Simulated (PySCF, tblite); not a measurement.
# C5H14BOP: geometry, infrared bands and NMR shifts

Aim: predict the infrared bands and NMR shifts of C5H14BOP (`CCCOCB(C)P`).

Programs: tblite 0.8.0 and PySCF 2.14.0, with density-fitted response routines of our own. Each step states its level of theory. These are calculated values for one molecule in the gas phase, unless marked as measured. Atoms count from 0, in the outputs and in this text.

### 1 The starting structure

22 atoms, charge 0, multiplicity 1; geometry from: force field or distance geometry start.

Bonds of the start (Å): C0–C1 1.55, C1–C2 1.47, C2–O3 1.39, O3–C4 1.38, C4–B5 1.60, B5–C6 1.60, B5–P7 1.93, C0–H8 1.10, C0–H9 1.11, C0–H10 1.12, C1–H11 1.11, C1–H12 1.12, C2–H13 1.11, C2–H14 1.13, C4–H15 1.11, C4–H16 1.11, C6–H17 1.12, C6–H18 1.10, C6–H19 1.11, P7–H20 1.46, P7–H21 1.44.

### 2 Geometry optimisation with GFN2-xTB

Job settings and geometry (Å):

```
{"job": {"kind": "relax", "xc": "GFN2-xTB", "basis": "xTB"}, "charge": 0, "multiplicity": 1}
C      2.770000    -0.211100     0.840900
C      2.279900    -0.334900    -0.620200
C      1.438400     0.844800    -0.885000
O      0.315300     0.993300    -0.086600
C     -0.480000    -0.126200    -0.235600
B     -1.813900    -0.044900     0.648600
C     -2.787600    -1.294500     0.438600
P     -2.664600     1.681500     0.762900
H      3.835000    -0.500000     0.881400
H      2.584700     0.850100     1.123200
H      2.157200    -0.868800     1.515800
H      1.818200    -1.322200    -0.820400
H      3.203100    -0.297500    -1.259000
H      2.081000     1.746600    -0.897600
H      1.009200     0.711900    -1.920900
H      0.061200    -1.027300     0.118000
H     -0.795900    -0.243800    -1.297700
H     -2.261000    -2.113200    -0.110600
H     -3.141500    -1.711800     1.395500
H     -3.608700    -0.977200    -0.229900
H     -4.047000     1.629000     0.300900
H     -1.963600     2.635600    -0.063900
```

On the command line:

```bash
OMP_NUM_THREADS=1 python probes_run.py task.json out
```

One launch serves the whole session: the jobs run in the order shown.

Standard output:

```text
step      E/eV     max force
  0    -695.95937    3.162
  1    -696.41154    2.513
  2    -696.75961    1.314
  3    -696.93997    1.059
  4    -697.03891    0.754
  5    -697.09674    0.627
  6    -697.13527    0.503
  7    -697.17396    0.503
  8    -697.20319    0.391
  9    -697.22399    0.321
 10    -697.23708    0.290
 11    -697.24760    0.319
 12    -697.25923    0.365
 13    -697.27239    0.346
 14    -697.28478    0.239
 15    -697.29420    0.227
 16    -697.30172    0.184
 17    -697.30970    0.220
 18    -697.31945    0.305
 19    -697.33096    0.306
 20    -697.34258    0.246
 21    -697.35269    0.247
 22    -697.36105    0.199
 23    -697.36781    0.195
 24    -697.37272    0.132
 25    -697.37610    0.113
 26    -697.37844    0.114
 27    -697.38052    0.145
 28    -697.38310    0.140
 29    -697.38654    0.144
 30    -697.39123    0.193
 31    -697.39739    0.202
 32    -697.40475    0.236
 33    -697.41229    0.208
 34    -697.41866    0.216
 35    -697.42406    0.210
 36    -697.43060    0.202
 37    -697.43916    0.240
 38    -697.44825    0.196
 39    -697.45507    0.191
 40    -697.45768    0.251
 41    -697.46252    0.175
 42    -697.46535    0.091
 43    -697.46894    0.089
 44    -697.47044    0.072
 45    -697.47158    0.065
 46    -697.47220    0.058
 47    -697.47281    0.058
 48    -697.47348    0.062
 49    -697.47420    0.068
 50    -697.47501    0.062
 51    -697.47593    0.066
 52    -697.47679    0.065
 53    -697.47738    0.052
 54    -697.47776    0.040
 55    -697.47810    0.043
 56    -697.47851    0.047
 57    -697.47887    0.040
 58    -697.47914    0.039
 59    -697.47939    0.038
 60    -697.47975    0.060
 61    -697.48034    0.085
 62    -697.48110    0.088
 63    -697.48178    0.057
 64    -697.48227    0.047
 65    -697.48269    0.052
 66    -697.48322    0.073
 67    -697.48376    0.062
 68    -697.48415    0.036
 69    -697.48446    0.038
 70    -697.48486    0.052
 71    -697.48546    0.071
 72    -697.48617    0.062
 73    -697.48674    0.056
 74    -697.48715    0.048
 75    -697.48750    0.056
 76    -697.48791    0.061
 77    -697.48835    0.044
 78    -697.48874    0.046
 79    -697.48906    0.042
 80    -697.48940    0.041
 81    -697.48978    0.041
 82    -697.49009    0.034
 83    -697.49033    0.033
 84    -697.49059    0.034
 85    -697.49090    0.040
 86    -697.49127    0.052
 87    -697.49162    0.043
 88    -697.49188    0.036
 89    -697.49205    0.030
 90    -697.49218    0.028
 91    -697.49233    0.032
 92    -697.49250    0.043
 93    -697.49268    0.043
 94    -697.49283    0.032
 95    -697.49295    0.027
 96    -697.49306    0.025
 97    -697.49316    0.029
 98    -697.49327    0.029
 99    -697.49337    0.026
100    -697.49349    0.025
101    -697.49367    0.033
102    -697.49393    0.043
103    -697.49431    0.054
104    -697.49482    0.053
105    -697.49546    0.051
106    -697.49623    0.064
107    -697.49719    0.079
108    -697.49851    0.090
109    -697.50039    0.093
110    -697.50246    0.108
111    -697.49712    0.337
112    -697.50633    0.136
113    -697.50783    0.071
114    -697.50992    0.082
115    -697.51139    0.084
116    -697.51234    0.078
117    -697.51319    0.056
118    -697.51401    0.050
119    -697.51452    0.083
120    -697.51507    0.068
121    -697.51588    0.064
122    -697.51651    0.064
123    -697.51727    0.050
124    -697.51783    0.040
125    -697.51827    0.042
126    -697.51863    0.047
127    -697.51893    0.048
128    -697.51934    0.040
129    -697.51982    0.043
130    -697.52015    0.040
131    -697.52041    0.033
132    -697.52059    0.028
133    -697.52073    0.029
134    -697.52090    0.026
135    -697.52112    0.027
136    -697.52137    0.033
137    -697.52165    0.039
138    -697.52202    0.043
139    -697.52254    0.042
140    -697.52318    0.048
141    -697.52379    0.052
142    -697.52421    0.046
143    -697.52444    0.042
144    -697.52463    0.037
145    -697.52485    0.036
146    -697.52518    0.038
147    -697.52555    0.043
148    -697.52580    0.040
149    -697.52614    0.035
150    -697.52639    0.032
151    -697.52657    0.027
152    -697.52667    0.025
153    -697.52675    0.018
154    -697.52682    0.020
155    -697.52691    0.024
156    -697.52700    0.024
157    -697.52710    0.024
158    -697.52720    0.019
159    -697.52731    0.020
160    -697.52742    0.023
161    -697.52751    0.022
162    -697.52760    0.022
163    -697.52768    0.021
164    -697.52774    0.017
165    -697.52780    0.017
166    -697.52785    0.015
167    -697.52791    0.017
168    -697.52795    0.016
169    -697.52799    0.014
170    -697.52802    0.012
171    -697.52804    0.008
```

Along the way: (not every step is listed)

| step | energy from step 0 (eV) | largest force (eV/Å) |
| --- | --- | --- |
| 0 | 0.0000 | 3.1621 |
| 1 | -0.4522 | 2.5129 |
| 2 | -0.8002 | 1.3140 |
| 3 | -0.9806 | 1.0593 |
| 4 | -1.0795 | 0.7537 |
| 5 | -1.1374 | 0.6270 |
| 6 | -1.1759 | 0.5033 |
| 7 | -1.2146 | 0.5025 |
| 8 | -1.2438 | 0.3907 |
| 23 | -1.4084 | 0.1948 |
| 38 | -1.4889 | 0.1963 |
| 53 | -1.5180 | 0.0519 |
| 68 | -1.5248 | 0.0364 |
| 83 | -1.5310 | 0.0328 |
| 98 | -1.5339 | 0.0292 |
| 113 | -1.5485 | 0.0710 |
| 128 | -1.5600 | 0.0396 |
| 143 | -1.5651 | 0.0418 |
| 158 | -1.5678 | 0.0191 |
| 166 | -1.5685 | 0.0152 |
| 167 | -1.5685 | 0.0170 |
| 168 | -1.5686 | 0.0164 |
| 169 | -1.5686 | 0.0139 |
| 170 | -1.5686 | 0.0124 |
| 171 | -1.5687 | 0.0079 |

Distances of close pairs at the start and the end, largest changes first:

| bond | before (Å) | after (Å) | change (Å) |
| --- | --- | --- | --- |
| P7–H20 | 1.459 | 1.384 | -0.074 |
| P7–H21 | 1.444 | 1.373 | -0.071 |
| C1–C2 | 1.473 | 1.532 | +0.059 |
| B5–P7 | 1.928 | 1.875 | -0.053 |
| O3–C4 | 1.381 | 1.422 | +0.041 |
| C0–H10 | 1.124 | 1.089 | -0.035 |
| C1–H12 | 1.123 | 1.092 | -0.031 |
| C6–H17 | 1.118 | 1.088 | -0.029 |

The end geometry stands in the next job.

### 3 Infrared spectrum with GFN2-xTB

Job settings and geometry (Å):

```
{"job": {"kind": "ir", "xc": "GFN2-xTB", "basis": "xTB"}, "charge": 0, "multiplicity": 1}
C      2.579642     0.435838     1.003521
C      2.407509    -0.213617    -0.363535
C      1.442384     0.594248    -1.237585
O      0.154010     0.714125    -0.681028
C     -0.699876    -0.411716    -0.844593
B     -1.896034    -0.260768     0.182384
C     -3.140710    -1.222869     0.172611
P     -1.558190     1.016777     1.513012
H      3.201702    -0.181069     1.647482
H      3.045249     1.413633     0.902434
H      1.606647     0.567276     1.473752
H      2.024936    -1.229334    -0.239471
H      3.367070    -0.279644    -0.880210
H      1.811674     1.620461    -1.329178
H      1.380486     0.151632    -2.243277
H     -0.156304    -1.340736    -0.612036
H     -1.003816    -0.497241    -1.900374
H     -2.951538    -2.176955    -0.315732
H     -3.524644    -1.419327     1.172477
H     -3.955291    -0.748641    -0.377042
H     -2.854876     1.380250     1.832636
H     -1.290441     2.107063     0.722119
```

Standard output:

```text
mode    cm-1     km/mol
  1      30.1      0.45
  2      42.1      0.28
  3      73.6      0.29
  4      86.7      2.14
  5      95.4      0.94
  6     171.8      3.71
  7     205.1      1.83
  8     219.9      4.76
  9     258.3     14.01
 10     281.2      2.41
 11     288.6      3.92
 12     358.1      6.76
 13     412.9      1.62
 14     497.6      5.04
 15     552.1     43.56
 16     611.4     12.49
 17     703.1      0.25
 18     746.6      4.66
 19     803.5      6.84
 20     832.2     15.75
 21     848.1     82.15
 22     907.6      8.83
 23     913.1      1.51
 24     982.1     35.31
 25    1036.0     54.92
 26    1050.3    158.88
 27    1108.1     16.47
 28    1119.0     64.37
 29    1120.0     37.29
 30    1128.5     51.79
 31    1153.8      2.69
 32    1185.3     16.37
 33    1241.4      0.45
 34    1253.2      4.23
 35    1303.8     16.34
 36    1335.8      9.64
 37    1342.6     13.58
 38    1385.6     26.88
 39    1413.4      3.63
 40    1453.3      5.90
 41    1461.7      2.32
 42    1480.9      2.08
 43    1485.3      2.62
 44    1486.5      0.81
 45    1495.0      1.75
 46    1501.4      3.31
 47    2325.2    118.86
 48    2448.9    109.11
 49    2825.4     55.97
 50    2862.5     25.73
 51    2867.2     93.61
 52    2948.8     16.02
 53    2970.2     67.61
 54    2983.8     37.59
 55    2990.2     18.70
 56    3019.2     40.07
 57    3024.7     16.41
 58    3027.6     33.24
 59    3035.4     47.97
 60    3038.2     36.26
```

The strongest bands and the atoms that carry them (share of the mass-weighted mode):

| cm⁻¹ | km/mol | atoms |
| --- | --- | --- |
| 848 | 82.2 | B5 23 %, H18 18 %, H19 16 %, C6 11 % |
| 1050 | 158.9 | B5 35 % |
| 1119 | 64.4 | H21 26 %, H20 23 %, B5 21 % |
| 2325 | 118.9 | H20 85 %, H21 13 % |
| 2449 | 109.1 | H21 84 %, H20 12 % |
| 2825 | 56.0 | H16 56 %, H15 36 % |
| 2867 | 93.6 | H14 44 %, H15 30 %, H16 21 % |
| 2970 | 67.6 | H11 55 %, H12 28 % |

### 4 Nuclear shieldings: PBE0/pcSseg-1

Same as in step 3 but for these lines:

```diff
@@ -1,2 +1,2 @@
-{"job": {"kind": "ir", "xc": "GFN2-xTB", "basis": "xTB"}, "charge": 0, "multiplicity": 1}
+{"job": {"kind": "nmr", "xc": "PBE0", "basis": "pcSseg-1"}, "charge": 0, "multiplicity": 1}
 C      2.579642     0.435838     1.003521
```

Method: GIAO PBE0/pcSseg-1 NMR shielding, non-relativistic, gas phase.

Standard output:

```text
coarse grid: 17912 points
cycle   1  E = -639.6835958096  dE =  6.654e-01  |g| = 6.354e-01  |ddm| = 3.927e+00
cycle   2  E = -639.6194371834  dE =  6.416e-02  |g| = 8.672e-01  |ddm| = 1.457e+00
cycle   3  E = -639.7720205174  dE = -1.526e-01  |g| = 1.121e-01  |ddm| = 9.591e-01
cycle   4  E = -639.7741761706  dE = -2.156e-03  |g| = 3.699e-02  |ddm| = 1.066e-01
cycle   5  E = -639.7744737939  dE = -2.976e-04  |g| = 6.670e-03  |ddm| = 3.450e-02
cycle   6  E = -639.7744842747  dE = -1.048e-05  |g| = 2.361e-03  |ddm| = 1.068e-02
cycle   7  E = -639.7744857218  dE = -1.447e-06  |g| = 4.050e-04  |ddm| = 3.352e-03
final grid: 165592 points
cycle   8  E = -639.8313427122  dE = -5.091e-05  |g| = 1.257e-02  |ddm| = 3.506e-02
cycle   9  E = -639.8313166246  dE =  2.609e-05  |g| = 1.718e-02  |ddm| = 2.118e-02
cycle  10  E = -639.8313767792  dE = -6.015e-05  |g| = 1.738e-03  |ddm| = 1.287e-02
cycle  11  E = -639.8313773974  dE = -6.183e-07  |g| = 1.899e-04  |ddm| = 1.783e-03
cycle  12  E = -639.8313774049  dE = -7.464e-09  |g| = 6.563e-05  |ddm| = 2.987e-04
cycle  13  E = -639.8313774061  dE = -1.189e-09  |g| = 2.430e-05  |ddm| = 1.137e-04
cycle  14  E = -639.8313774063  dE = -1.687e-10  |g| = 3.544e-06  |ddm| = 2.847e-05
converged SCF energy = -639.8313774063

GIAO shielding tensors (ppm)
atom      isotropic    diamagn.    paramagn.     s11        s22        s33       span
  0 C      173.086     247.909     -74.823    160.469    172.785    186.003     25.535
  1 C      163.689     250.439     -86.750    147.800    168.294    174.972     27.172
  2 C      111.266     243.638    -132.372     84.183     97.003    152.611     68.428
  3 O      302.338     402.145     -99.807    268.609    304.242    334.162     65.553
  4 C      113.276     251.931    -138.656     85.465    104.462    149.900     64.436
  5 B        1.553     194.593    -193.041    -78.706    -33.755    117.120    195.826
  6 C      175.269     251.495     -76.226    152.422    181.802    191.582     39.161
  7 P      522.618     968.852    -446.234    452.450    506.314    609.090    156.641
  8 H       30.706      28.901       1.805     26.295     27.869     37.954     11.660
  9 H       30.982      29.686       1.295     27.569     27.885     37.491      9.921
 10 H       29.856      31.973      -2.116     23.396     29.983     36.190     12.793
 11 H       29.872      33.061      -3.190     25.630     29.682     34.304      8.673
 12 H       30.735      29.862       0.873     25.537     28.753     37.916     12.378
 13 H       27.948      31.206      -3.258     23.164     27.199     33.483     10.319
 14 H       28.124      30.966      -2.842     23.293     28.052     33.026      9.733
 15 H       28.107      34.090      -5.983     23.096     27.897     33.328     10.233
 16 H       28.011      32.362      -4.351     23.564     26.816     33.654     10.090
 17 H       30.648      30.739      -0.090     26.535     29.518     35.892      9.356
 18 H       30.202      29.280       0.922     26.185     29.611     34.810      8.625
 19 H       30.863      28.245       2.619     27.125     28.314     37.151     10.025
 20 H       29.588      30.349      -0.762     24.714     27.021     37.028     12.313
 21 H       28.387      31.500      -3.113     22.276     29.216     33.670     11.394
```

Wall time 81 s (1 thread of Arm Neoverse N1, shared host); peak memory 0.88 GiB.

The references, computed at this level on geometries of the same kind, shield at (ppm): 1H TMS 31.72, 13C TMS 186.9, 17O H2O 336.1, 31P H3PO4 318.4, 11B BF3·OEt2 100.1. Their shielding less the atom's gives the shift. The references are single molecules in the gas phase, so shifts against H2O, NH3, PH3, H3PO4 or CFCl3 are not on the usual liquid scales and can be off by tens of ppm. Atoms listed in one row are averaged.

| atoms | environment | σ (ppm) | δ (ppm) | δ scaled to CDCl3 |
| --- | --- | --- | --- | --- |
| C2 | sp3 CH2 bonded to O | 111.3 | 75.7 | 71.9 |
| C4 | sp3 CH2 bonded to B and O | 113.3 | 73.6 | 70.0 |
| C1 | sp3 CH2 | 163.7 | 23.2 | 20.8 |
| C0 | methyl carbon | 173.1 | 13.8 | 11.6 |
| C6 | methyl carbon bonded to B | 175.3 | 11.7 | 9.5 |
| H13, H14 | hydrogen on an sp3 CH2 bonded to O | 28.04 | 3.68 | 3.58 |
| H15, H16 | hydrogen on an sp3 CH2 bonded to B and O | 28.06 | 3.66 | 3.55 |
| H20, H21 | hydrogen on a phosphorus bonded to B | 28.99 | 2.73 | – |
| H11, H12 | hydrogen on an sp3 CH2 | 30.30 | 1.41 | 1.44 |
| H8, H9, H10 | hydrogen on a methyl carbon | 30.51 | 1.20 | 1.24 |
| H17, H18, H19 | hydrogen on a methyl carbon bonded to B | 30.57 | 1.15 | 1.19 |
| O3 | ether oxygen | 302.3 | 33.7 | – |
| B5 | boron bonded to 2 C, P | 1.6 | 98.5 | – |
| P7 | phosphorus bonded to B, 2 H | 522.6 | -204.2 | – |

The scaled column applies a straight-line fit of computed shieldings to shifts measured in CDCl3 (root-mean-square error 0.16 ppm for H, 1.9 ppm for C).

Charges from the same density, by scheme (e):

| atoms | Mulliken | IAO | Hirshfeld | ESP fit |
| --- | --- | --- | --- | --- |
| C0 | -0.29 | -0.42 | -0.12 | -0.05 |
| C1 | -0.30 | -0.27 | -0.07 | 0.17 |
| C2 | 0.06 | -0.05 | 0.00 | -0.05 |
| O3 | -0.55 | -0.41 | -0.12 | -0.25 |
| C4 | -0.11 | -0.19 | -0.07 | -0.33 |
| B5 | 0.20 | 0.12 | 0.14 | 0.49 |
| C6 | -0.50 | -0.57 | -0.19 | -0.65 |
| P7 | -0.08 | 0.10 | 0.01 | -0.34 |

Mayer bond orders: C0–C1 1.05, C1–C2 1.03, C2–O3 0.92, O3–C4 0.88, C4–B5 1.00, B5–C6 1.06, B5–P7 1.20.

### 5 Results

```
                                                              quantity                                   value
                             strongest single infrared mode (GFN2-xTB)                   1050 cm⁻¹, 159 km/mol
                                          zero-point energy (GFN2-xTB)                          114.1 kcal/mol
                                13C shifts against TMS (PBE0/pcSseg-1)        75.7, 73.6, 23.2, 13.8, 11.7 ppm
1H shifts against TMS (PBE0/pcSseg-1, means over atoms taken as alike)  3.68, 3.66, 2.73, 1.41, 1.20, 1.15 ppm
                                17O shifts against H2O (PBE0/pcSseg-1)                                33.7 ppm
                           11B shifts against BF3·OEt2 (PBE0/pcSseg-1)                                98.5 ppm
                              31P shifts against H3PO4 (PBE0/pcSseg-1)                              -204.2 ppm
```

What this shows: Relaxing lowered the energy by 1.569 eV in 171 steps; the close pair that moved most is P7–H20, from 1.459 to 1.384 Å. No mode is imaginary among the 60: a minimum at this level. The strongest single mode, at 1050 cm⁻¹, is spread over many atoms; the largest shares are those of B5. Unscaled tight-binding wavenumbers are off by several per cent, some by more. Its intensities can rank the bands wrongly. C2 (sp3 CH2 bonded to O) lies farthest downfield among carbon, at 75.7 ppm; deshielded by the electronegative neighbour. The most deshielded hydrogen is H13, H14 (mean) (hydrogen on an sp3 CH2 bonded to O), at 3.68 ppm: its carbon carries O, an electronegative neighbour. At PBE0/pcSseg-1: The largest span, 196 ppm, is at B5, where the paramagnetic term is -193 ppm.
